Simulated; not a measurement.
# Si62P defect cell: relaxing the atoms and nudged elastic band, part 2 of 4

Aim: for Si62P defect cell, 5 runs in a chain (relaxing the atoms and nudged elastic band).

DFT PBE, scalar-relativistic, plane waves, PAW.

### Step 4. Relaxing the atoms

It takes the final geometry of step 3: 1 atom is set at new places; atoms are rattled by 0.02 Å.

input.yaml

```yaml
crystal:
  lattice:
    - [10.9394, 0.0, 0.0]
    - [0.0, 10.9394, 0.0]
    - [0.0, 0.0, 10.9394]
  atoms:
    - { symbol: P, position: [0.0012246636, -0.0017938274, 0.0037966343] }
    - { symbol: Si, position: [0.0886301476, 0.1399500774, 0.1432213759] }
    - { symbol: Si, position: [-0.0016623076, 0.248918338, 0.2503429863] }
    - { symbol: Si, position: [0.238001925, 0.005020822, 0.2456714321] }
    - { symbol: Si, position: [0.2379521059, 0.2466063015, 0.0047213878] }
    - { symbol: Si, position: [0.0961054273, 0.3630848182, 0.3648806574] }
    - { symbol: Si, position: [0.3665682857, 0.1279961988, 0.3715337945] }
    - { symbol: Si, position: [0.3677478751, 0.3711959514, 0.1266175072] }
    - { symbol: Si, position: [-0.0001155042, 0.0016505337, 0.4997180588] }
    - { symbol: Si, position: [0.0006945957, 0.2493104459, 0.7509071861] }
    - { symbol: Si, position: [0.2513505524, 0.0007846351, 0.7516420088] }
    - { symbol: Si, position: [0.2400590977, 0.2535577872, 0.4938278175] }
    - { symbol: Si, position: [0.1253322176, 0.1268365813, 0.6239161884] }
    - { symbol: Si, position: [0.1283013234, 0.3750097525, 0.8755417309] }
    - { symbol: Si, position: [0.3723883469, 0.1275776041, 0.8803095756] }
    - { symbol: Si, position: [0.3750266912, 0.375440089, 0.6228482952] }
    - { symbol: Si, position: [-0.0025918755, 0.4989000621, 0.0034907177] }
    - { symbol: Si, position: [0.0017532959, 0.7481633282, 0.2485825031] }
    - { symbol: Si, position: [0.2392006955, 0.494976354, 0.25403802] }
    - { symbol: Si, position: [0.2540354744, 0.7523169866, 0.0026939187] }
    - { symbol: Si, position: [0.1241771325, 0.6253190521, 0.1244898001] }
    - { symbol: Si, position: [0.1239691861, 0.8768725113, 0.3761404635] }
    - { symbol: Si, position: [0.3748682137, 0.6212894845, 0.3686711957] }
    - { symbol: Si, position: [0.3736486371, 0.8758577098, 0.1302636684] }
    - { symbol: Si, position: [0.0035699594, 0.4975030438, 0.4966727934] }
    - { symbol: Si, position: [-0.0047663023, 0.7504014163, 0.748969778] }
    - { symbol: Si, position: [0.2494241284, 0.4985653109, 0.7533539066] }
    - { symbol: Si, position: [0.2511652642, 0.7503316305, 0.5009981375] }
    - { symbol: Si, position: [0.1269991698, 0.6260359005, 0.6233525199] }
    - { symbol: Si, position: [0.1230013283, 0.8725966979, 0.8732230296] }
    - { symbol: Si, position: [0.3767087083, 0.6237025356, 0.8756340875] }
    - { symbol: Si, position: [0.3733549361, 0.8741525474, 0.6266170433] }
    - { symbol: Si, position: [0.4996580715, 0.0013410357, 0.0036489751] }
    - { symbol: Si, position: [0.5004200183, 0.2516454327, 0.2510531756] }
    - { symbol: Si, position: [0.7572364014, 0.0104814852, 0.2547138368] }
    - { symbol: Si, position: [0.7622957746, 0.2517251254, 0.0145068712] }
    - { symbol: Si, position: [0.6265869145, 0.1281028852, 0.1274057893] }
    - { symbol: Si, position: [0.6286736799, 0.3748254772, 0.373335613] }
    - { symbol: Si, position: [0.8994189473, 0.3601340815, 0.1402423362] }
    - { symbol: Si, position: [0.5026589493, -0.000597263, 0.498167595] }
    - { symbol: Si, position: [0.5019036638, 0.2508573065, 0.7499931033] }
    - { symbol: Si, position: [0.7463767415, -0.0040801013, 0.7487510705] }
    - { symbol: Si, position: [0.7585431499, 0.2418611259, 0.4903668362] }
    - { symbol: Si, position: [0.6276151999, 0.1261000156, 0.6211318838] }
    - { symbol: Si, position: [0.626476453, 0.3708508934, 0.8806049816] }
    - { symbol: Si, position: [0.8778418349, 0.1274323609, 0.8782421378] }
    - { symbol: Si, position: [0.874978085, 0.3769115396, 0.6286927792] }
    - { symbol: Si, position: [0.50122782, 0.4998424252, 0.0014893664] }
    - { symbol: Si, position: [0.4963306792, 0.7517580362, 0.2500931231] }
    - { symbol: Si, position: [0.7590885944, 0.4913384324, 0.2440949238] }
    - { symbol: Si, position: [0.7515348842, 0.7504074938, -0.002253614] }
    - { symbol: Si, position: [0.6277450577, 0.6225344016, 0.1283105283] }
    - { symbol: Si, position: [0.6312975698, 0.8783136137, 0.3705312161] }
    - { symbol: Si, position: [0.8736469637, 0.6238089798, 0.375783188] }
    - { symbol: Si, position: [0.8752252716, 0.8770188687, 0.123105217] }
    - { symbol: Si, position: [0.5014292502, 0.4965619951, 0.4989863638] }
    - { symbol: Si, position: [0.4988514364, 0.7475275702, 0.7510303135] }
    - { symbol: Si, position: [0.7469226859, 0.5014073652, 0.7518067588] }
    - { symbol: Si, position: [0.7490601922, 0.7506669635, 0.499216731] }
    - { symbol: Si, position: [0.6193897124, 0.6261269898, 0.6229437728] }
    - { symbol: Si, position: [0.6248352111, 0.8743541945, 0.8757949225] }
    - { symbol: Si, position: [0.8736625277, 0.6220200044, 0.8749436657] }
    - { symbol: Si, position: [0.8749464968, 0.873988803, 0.6221531976] }
total_charge: -1
scf:
  occupations: { method: gaussian, width: 0.01 }
output:
  forces: true
  stress: false
  eigenvalues: true
kpoints:
  mp_grid: { grid: [2, 2, 2], shift: [0.5, 0.5, 0.5] }
hamiltonian:
  xc: pbe
relax:
  f_tol: 0.015
  max_steps: 120
```

Command:

```sh
$ dft run input.yaml --threads 8 --pin off --max-ram 24576MiB --backend cpu --events-out ev --progress --plain --runs-dir out
```

Log (excerpt; [...] marks lines left out):

```text
Warning: RAYON_NUM_THREADS=8 ignored (pool sized by the plan → 8); use --threads N
[...]
Pseudopotentials: kind: paw
Pseudopotential: P, paw, valence charge 5, recommended cutoff 420 eV (normal), P.paw
Pseudopotential: Si, paw, valence charge 4, recommended cutoff 420 eV (normal), Si.paw
Functional definition: PBE
[...]
Crystal: 63 atoms, lattice volume = 1309.123 Å³
[...]
    - { symbol: Si, position: [0.7485409267831483, 0.5004513692657829, 0.7508490493744407] }
    - { symbol: Si, position: [0.7490039933231802, 0.7507464024075086, 0.5005733893989839] }
    - { symbol: Si, position: [0.6231626774705683, 0.6244803179680599, 0.6244592023082116] }
    - { symbol: Si, position: [0.6230508001348024, 0.8757321863720051, 0.8763304382011003] }
    - { symbol: Si, position: [0.8741562666965154, 0.6241268174810243, 0.8766803035572208] }
    - { symbol: Si, position: [0.8763657350482118, 0.8750909184524456, 0.6242081212514545] }
```

Wall time 2.2 min (8 threads of Intel Xeon 6975P-C (Granite Rapids), shared host); peak memory 4.5 GiB.

Relaxation path:

| step | E - E(step 1) (eV/cell) | largest force component (eV/Å) |
| --- | --- | --- |
| 1 | 0.0000 | 5.4743 |
| 2 | -2.9305 | 1.8802 |
| 3 | -3.8173 | 0.4852 |
| 4 | -3.9494 | 0.2166 |
| 5 | -3.9295 | 0.1925 |
| 6 | -3.9806 | 0.0672 |
| 7 | -3.9843 | 0.0312 |
| 8 | -3.9855 | 0.0224 |
| 9 | -3.9865 | 0.0202 |
| 10 | -3.9835 | 0.0951 |
| 11 | -3.9868 | 0.0074 |

Step 1 is the start. Steps 5, 10 were tried and not accepted.

### Step 5. Nudged elastic band

It takes the final geometry of step 3.

input.yaml

```yaml
crystal:
  lattice:
    - [10.9394, 0.0, 0.0]
    - [0.0, 10.9394, 0.0]
    - [0.0, 0.0, 10.9394]
  atoms:
    - { symbol: P, position: [0.0004179878, -0.0011889128, -0.0006474324] }
    - { symbol: Si, position: [0.089091036, 0.1397496827, 0.1403281987] }
    - { symbol: Si, position: [0.903724419, 0.1388353048, 0.3627726326] }
    - { symbol: Si, position: [0.238605011, 0.0072014985, 0.2460459984] }
    - { symbol: Si, position: [0.2386081363, 0.2455030023, 0.0077650438] }
    - { symbol: Si, position: [0.0973855323, 0.3609797832, 0.3614849848] }
    - { symbol: Si, position: [0.3693311055, 0.1268172539, 0.3733265946] }
    - { symbol: Si, position: [0.3693144202, 0.3727899678, 0.127389959] }
    - { symbol: Si, position: [-0.0019372491, 0.0003480467, 0.4996099281] }
    - { symbol: Si, position: [0.0013588202, 0.2493044331, 0.7511008539] }
    - { symbol: Si, position: [0.2499006496, 0.0019393084, 0.7516533347] }
    - { symbol: Si, position: [0.240243875, 0.2536534198, 0.4933721844] }
    - { symbol: Si, position: [0.1249708447, 0.1243961392, 0.6240750191] }
    - { symbol: Si, position: [0.125446446, 0.3755689295, 0.8764151452] }
    - { symbol: Si, position: [0.3722041719, 0.1269277723, 0.8798166556] }
    - { symbol: Si, position: [0.3726646542, 0.3733570808, 0.6219443327] }
    - { symbol: Si, position: [-0.0019769674, 0.4990840106, 0.0009066674] }
    - { symbol: Si, position: [0.0013487872, 0.7505597542, 0.2498432034] }
    - { symbol: Si, position: [0.2402565363, 0.4928698312, 0.254233943] }
    - { symbol: Si, position: [0.2499034255, 0.7511165196, 0.0024657402] }
    - { symbol: Si, position: [0.1249737099, 0.6235416615, 0.1249298811] }
    - { symbol: Si, position: [0.1254758929, 0.8758338205, 0.3761171381] }
    - { symbol: Si, position: [0.3726943089, 0.6214240318, 0.3738994312] }
    - { symbol: Si, position: [0.372205475, 0.8792906968, 0.1274504315] }
    - { symbol: Si, position: [0.0002400423, 0.4982837656, 0.4988021642] }
    - { symbol: Si, position: [-0.0022120963, 0.7488059822, 0.7493393014] }
    - { symbol: Si, position: [0.2505180822, 0.4990103439, 0.7495355716] }
    - { symbol: Si, position: [0.2505310076, 0.7489682524, 0.4995777532] }
    - { symbol: Si, position: [0.1251372375, 0.6240954807, 0.6246514329] }
    - { symbol: Si, position: [0.1233947463, 0.8739875609, 0.8745232165] }
    - { symbol: Si, position: [0.3746217424, 0.6246198721, 0.8757787963] }
    - { symbol: Si, position: [0.3746215985, 0.8752374383, 0.6251759443] }
    - { symbol: Si, position: [0.5004724306, 0.0022224738, 0.0027466264] }
    - { symbol: Si, position: [0.4995050004, 0.250196683, 0.2507409748] }
    - { symbol: Si, position: [0.7604426849, 0.0093291432, 0.2538027645] }
    - { symbol: Si, position: [0.7604343606, 0.2532726849, 0.0098981949] }
    - { symbol: Si, position: [0.6288400292, 0.1267738301, 0.1273217715] }
    - { symbol: Si, position: [0.629564282, 0.3733333801, 0.3738501387] }
    - { symbol: Si, position: [0.9036890568, 0.3622681628, 0.1394056211] }
    - { symbol: Si, position: [0.4985673801, 0.0021108548, 0.4981985754] }
    - { symbol: Si, position: [0.4992513546, 0.2497477936, 0.7506798335] }
    - { symbol: Si, position: [0.7489763805, -0.0008237046, 0.7501184322] }
    - { symbol: Si, position: [0.759216696, 0.2459730847, 0.4934633041] }
    - { symbol: Si, position: [0.6270600534, 0.1268477574, 0.6225119057] }
    - { symbol: Si, position: [0.6272215014, 0.3723365777, 0.8789092465] }
    - { symbol: Si, position: [0.8748435826, 0.1236412654, 0.8769444471] }
    - { symbol: Si, position: [0.8736121004, 0.3742366297, 0.6255144535] }
    - { symbol: Si, position: [0.4985490535, 0.4976260634, 0.0026496723] }
    - { symbol: Si, position: [0.4992553341, 0.7501543782, 0.2502646726] }
    - { symbol: Si, position: [0.7591903752, 0.4929645192, 0.2464733933] }
    - { symbol: Si, position: [0.7489713677, 0.7495571711, -0.0003064641] }
    - { symbol: Si, position: [0.6270312697, 0.6219756869, 0.1273564549] }
    - { symbol: Si, position: [0.6272145839, 0.878377058, 0.3728706921] }
    - { symbol: Si, position: [0.8735801545, 0.6249906837, 0.3747802667] }
    - { symbol: Si, position: [0.8748403465, 0.8763853756, 0.1241419305] }
    - { symbol: Si, position: [0.5006729404, 0.4974948727, 0.4980406824] }
    - { symbol: Si, position: [0.4994017502, 0.7495723011, 0.7501188858] }
    - { symbol: Si, position: [0.7482136047, 0.498767584, 0.7509969223] }
    - { symbol: Si, position: [0.7482051083, 0.7504816795, 0.4993252415] }
    - { symbol: Si, position: [0.6237532017, 0.6238925517, 0.6244318106] }
    - { symbol: Si, position: [0.6230869216, 0.8755215538, 0.8760565939] }
    - { symbol: Si, position: [0.8740724036, 0.6239186373, 0.8752575935] }
    - { symbol: Si, position: [0.874075615, 0.874746026, 0.6244642629] }
total_charge: -1
scf:
  occupations: { method: gaussian, width: 0.01 }
output:
  forces: true
  stress: false
  eigenvalues: true
kpoints:
  mp_grid: { grid: [2, 2, 2], shift: [0.5, 0.5, 0.5] }
hamiltonian:
  xc: pbe
neb:
  images: 5
  f_tol: 0.05
  initial_path: idpp
  max_iterations: 60
  final_atoms:
    - { symbol: P, position: [0.0001371379, -0.0011687877, -0.0001065587] }
    - { symbol: Si, position: [0.1132194761, 0.1278509122, 0.1319431084] }
    - { symbol: Si, position: [0.9631297128, 0.2290964776, 0.2632479639] }
    - { symbol: Si, position: [0.2440043786, -0.0002553598, 0.2517232328] }
    - { symbol: Si, position: [0.2466722795, 0.2475242523, 0.0026621473] }
    - { symbol: Si, position: [0.1116753634, 0.3632812278, 0.3708078659] }
    - { symbol: Si, position: [0.3737617405, 0.1250541261, 0.3749499615] }
    - { symbol: Si, position: [0.3743845425, 0.3720460706, 0.1284057863] }
    - { symbol: Si, position: [-0.0285175573, 0.0118770015, 0.4861240296] }
    - { symbol: Si, position: [0.0008521114, 0.2493046275, 0.7496040645] }
    - { symbol: Si, position: [0.2469628763, 0.0027942961, 0.7473762635] }
    - { symbol: Si, position: [0.2438841878, 0.2475572569, 0.4986538498] }
    - { symbol: Si, position: [0.1141543594, 0.1199968316, 0.6173955891] }
    - { symbol: Si, position: [0.1248649092, 0.374138437, 0.8760284397] }
    - { symbol: Si, position: [0.3750890749, 0.124662085, 0.8760213451] }
    - { symbol: Si, position: [0.3725976258, 0.372461992, 0.6230151055] }
    - { symbol: Si, position: [-0.0008204974, 0.4986664198, 0.0013807025] }
    - { symbol: Si, position: [0.0013081578, 0.7505910837, 0.2499304975] }
    - { symbol: Si, position: [0.2457704776, 0.4945291428, 0.253260446] }
    - { symbol: Si, position: [0.2497565515, 0.7503796991, 0.0033832724] }
    - { symbol: Si, position: [0.1250596144, 0.6226262988, 0.1267342839] }
    - { symbol: Si, position: [0.1153023561, 0.8809799022, 0.380172776] }
    - { symbol: Si, position: [0.3742098808, 0.6245474027, 0.3755684025] }
    - { symbol: Si, position: [0.3743600326, 0.876862264, 0.1282635565] }
    - { symbol: Si, position: [-0.001287777, 0.4976837666, 0.5003525437] }
    - { symbol: Si, position: [-0.0020206912, 0.7491431995, 0.7508204578] }
    - { symbol: Si, position: [0.2496848395, 0.4988529368, 0.7496955035] }
    - { symbol: Si, position: [0.2475600342, 0.7525430452, 0.4990436318] }
    - { symbol: Si, position: [0.1251753448, 0.624866578, 0.624579128] }
    - { symbol: Si, position: [0.1251386913, 0.8750024555, 0.8748400849] }
    - { symbol: Si, position: [0.3736955718, 0.625141012, 0.8751566514] }
    - { symbol: Si, position: [0.3751416097, 0.8765459411, 0.6236358494] }
    - { symbol: Si, position: [0.5021678135, 0.0016173145, 0.0049324582] }
    - { symbol: Si, position: [0.5039157749, 0.2484714724, 0.2524198106] }
    - { symbol: Si, position: [0.7851443908, 0.021406683, 0.2648920589] }
    - { symbol: Si, position: [0.7485960218, 0.2500963097, 0.0020717169] }
    - { symbol: Si, position: [0.6345722502, 0.1215657113, 0.1336461933] }
    - { symbol: Si, position: [0.6326101806, 0.3686802078, 0.3799445766] }
    - { symbol: Si, position: [0.8749679644, 0.3733770691, 0.1269865419] }
    - { symbol: Si, position: [0.5046141031, 0.0017271455, 0.4987229464] }
    - { symbol: Si, position: [0.5008325311, 0.2483227837, 0.7469825541] }
    - { symbol: Si, position: [0.7494428445, -0.0020877018, 0.749739174] }
    - { symbol: Si, position: [0.7751219213, 0.2379272541, 0.4877008512] }
    - { symbol: Si, position: [0.6340795917, 0.1296162724, 0.6192527873] }
    - { symbol: Si, position: [0.6231382037, 0.3740385656, 0.8742055931] }
    - { symbol: Si, position: [0.874521894, 0.1242547912, 0.8756759395] }
    - { symbol: Si, position: [0.8711354405, 0.3736255397, 0.6259076609] }
    - { symbol: Si, position: [0.4984206331, 0.499352949, 0.0018125591] }
    - { symbol: Si, position: [0.5028297152, 0.7543448171, 0.2532734769] }
    - { symbol: Si, position: [0.748371806, 0.4989478571, 0.2504896892] }
    - { symbol: Si, position: [0.7498248509, 0.7512012158, 0.0001614954] }
    - { symbol: Si, position: [0.6240272273, 0.6264503511, 0.127059716] }
    - { symbol: Si, position: [0.637556583, 0.884569993, 0.3711087905] }
    - { symbol: Si, position: [0.8736819059, 0.6250309439, 0.3749269951] }
    - { symbol: Si, position: [0.8739418543, 0.877851397, 0.1268730474] }
    - { symbol: Si, position: [0.5006371179, 0.4967040324, 0.4991425279] }
    - { symbol: Si, position: [0.498662199, 0.7504946366, 0.7498752322] }
    - { symbol: Si, position: [0.7485409268, 0.5004513693, 0.7508490494] }
    - { symbol: Si, position: [0.7490039933, 0.7507464024, 0.5005733894] }
    - { symbol: Si, position: [0.6231626775, 0.624480318, 0.6244592023] }
    - { symbol: Si, position: [0.6230508001, 0.8757321864, 0.8763304382] }
    - { symbol: Si, position: [0.8741562667, 0.6241268175, 0.8766803036] }
    - { symbol: Si, position: [0.876365735, 0.8750909185, 0.6242081213] }
```

Command:

```sh
$ dft run input.yaml --threads 8 --pin off --max-ram 24576MiB --backend cpu --events-out ev --progress --plain --runs-dir out
```

Log (excerpt; [...] marks lines left out):

```text
Warning: neb: disabling space-group detection — the band's intermediate images generally break the endpoint symmetry, so no spatial operation reduces the k-mesh or symmetrises the density, except that a semilocal band can use its path's symmetry ahead of convergence; time reversal is [...]
Warning: RAYON_NUM_THREADS=8 ignored (pool sized by the plan → 8); use --threads N
[...]
[... 4 set-up lines as earlier in the session ...]
[...]
[... 1 set-up line as earlier in the session ...]
k-points: 4 of 8 (time reversal used)
[...]
SCF iter   1: F=—  HF=-40166.424721 eV  |F-HF|=—  |Δ(HF+E_count)|=         —  Δρ=2.40e-3  dr2=2.52e-1  ethr=1.77e-3  ⟨swp⟩=9.5  Hψ=4579  notcnv=0  defer=75
[...]
NEB image 6
[...]
NEB end point (image 0): max|allowed force component| = 3.690e-3 eV/Å (the criterion of neb.relax_end_points is 1.000e-2)
NEB end point (image 6): max|allowed force component| = 7.409e-3 eV/Å (the criterion of neb.relax_end_points is 1.000e-2)
NEB image 1
[...]
NEB image 2
[...]
SCF iter   8: F=-40166.050711 eV  HF=-40166.050711 eV  |F-HF|=6.34e-9  |Δ(HF+E_count)|=   2.17e-7  Δρ=1.08e-6  dr2=4.15e-8  ethr=3.94e-11  ⟨swp⟩=18.2  Hψ=5568  notcnv=0
```

### Step 6. More of the same log: pbe-n23

Output, continued (excerpt; [...] marks lines left out):

```text
[...]
NEB image 3
SCF iter   1: F=—  HF=-40165.928128 eV  |F-HF|=—  |Δ(HF+E_count)|=         —  Δρ=2.38e-3  dr2=2.10e-1  ethr=1.77e-3  ⟨swp⟩=9.0  Hψ=4424  notcnv=0  defer=90
[...]
NEB image 4
[...]
NEB image 5
[...]
SCF iter   9: F=-40166.086821 eV  HF=-40166.086821 eV  |F-HF|=5.31e-9  |Δ(HF+E_count)|=   7.39e-8  Δρ=6.43e-7  dr2=1.01e-8  ethr=3.94e-11  ⟨swp⟩=18.5  Hψ=5436  notcnv=0
[...]
    - { symbol: Si, position: [0.7510808763645731, 0.753003972000495, 0.49986953579424426] }
    - { symbol: Si, position: [0.6244754504823424, 0.6261738711402216, 0.6235942105317094] }
    - { symbol: Si, position: [0.6242359808642993, 0.8764869569114494, 0.8742776776484895] }
    - { symbol: Si, position: [0.8746249860161209, 0.6212821649571717, 0.8787324132862678] }
    - { symbol: Si, position: [0.8800631292871526, 0.8756943787487015, 0.6235666708071181] }
```

It took 13 min on 8 threads of Intel Xeon 6975P-C (Granite Rapids), shared host; peak memory 12 GiB.

[end of part 2 of 4]
